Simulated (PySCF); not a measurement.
**Solver options tried on SbC**

The same problem is solved with other solver options, one edit a run.

Computed with PySCF 2.14.0. Level: method and basis as typed in the scripts.

10 further runs of the same task are left out: 2 for a known fault of the program, 8 that didn't finish.

## 1. Starting geometry

SbC: 2 atoms, charge 0, spin multiplicity 2.

Bond lengths: Sb1–C2 1.971 Å.

## 2. The run that the others are compared with

File input.py:

```python
from pyscf import gto, scf

mol = gto.M(
    atom='Sb 0 0 0; C 0 0 1.971',
    basis='lanl2dz',
    ecp={'Sb': 'lanl2dz'},
    charge=0,
    spin=1,
    verbose=3,
)
mf = scf.ROHF(mol)
mf.kernel()
mf.dip_moment()
print('orbital energies (hartree):', mf.mo_energy[..., max(0, mol.nelec[1]-3):mol.nelec[0]+3].round(4))
```

On the command line:

```bash
OMP_NUM_THREADS=1 python input.py
```

Its log is not repeated here.

It gives: E(SCF) = -42.901804 Eh, μ = 2.25 D.

The bond length is a typed value, not an optimised one.

## 3. Convergence threshold 1e-16 hartree

Edit 1 changes convergence threshold: default → 1e-16 hartree.

input.py: that of step 2 with these lines changed.

```diff
@@ -11,2 +11,3 @@
 mf = scf.ROHF(mol)
+mf.conv_tol = 1e-16
 mf.kernel()
```

On the command line:

```bash
OMP_NUM_THREADS=1 python input.py
```

The program printed:

```text
converged SCF energy = -42.9018042948436
Dipole moment(X, Y, Z, Debye): -0.00000,  0.00000, -2.25385
orbital energies (hartree): [-0.5443 -0.3257 -0.3257 -0.2218  0.0213  0.0213  0.1412]
```

Run time: 0.76 s. Hardware: 1 thread of Arm Neoverse V1, shared host.

This run: E(SCF) = -42.901804 Eh (no change), μ = 2.25 D.

## 4. DIIS space 4

Edit 2 changes DIIS space: default → 4.

input.py: that of step 2 with these lines changed.

```diff
@@ -11,2 +11,3 @@
 mf = scf.ROHF(mol)
+mf.diis_space = 4
 mf.kernel()
```

On the command line:

```bash
OMP_NUM_THREADS=1 python input.py
```

The program printed:

```text
converged SCF energy = -42.9018042948397
Dipole moment(X, Y, Z, Debye):  0.00000,  0.00000, -2.25384
orbital energies (hartree): [-0.5443 -0.3257 -0.3257 -0.2218  0.0213  0.0213  0.1412]
```

Wall time 0.69 s (1 thread of Arm Neoverse V1, shared host).

Outcome: E(SCF) = -42.901804 Eh (no change), μ = 2.25 D.

## 5. Second-order solver on

Edit 3 changes second-order solver: off → on.

input.py: that of step 2 with these lines changed.

```diff
@@ -11,2 +11,3 @@
 mf = scf.ROHF(mol)
+mf = mf.newton()
 mf.kernel()
```

On the command line:

```bash
OMP_NUM_THREADS=1 python input.py
```

The program printed:

```text
converged SCF energy = -42.9018042948352
Dipole moment(X, Y, Z, Debye):  0.00000, -0.00000, -2.25387
orbital energies (hartree): [-0.5443 -0.3257 -0.3257 -0.2218  0.0213  0.0213  0.1412]
```

It took 0.88 s on 1 thread of Arm Neoverse V1, shared host.

Outcome: E(SCF) = -42.901804 Eh (no change), μ = 2.25 D.

## 6. All runs together

```
                                run  E(SCF) (hartree)  from base (eV)  SCF dipole (D)
                               base        -42.901804               0            2.25
convergence threshold 1e-16 hartree        -42.901804          0.0000            2.25
                       DIIS space 4        -42.901804          0.0000            2.25
             second-order solver on        -42.901804          0.0000            2.25
```

Wall time on 1 thread of Arm Neoverse V1, shared host, start-up included: base 0.7 s; convergence threshold 1e-16 hartree 0.76 s; DIIS space 4 0.69 s; second-order solver on 0.88 s.

In words: No change of the SCF energy comes from convergence threshold 1e-16 hartree or DIIS space 4 or second-order solver on.
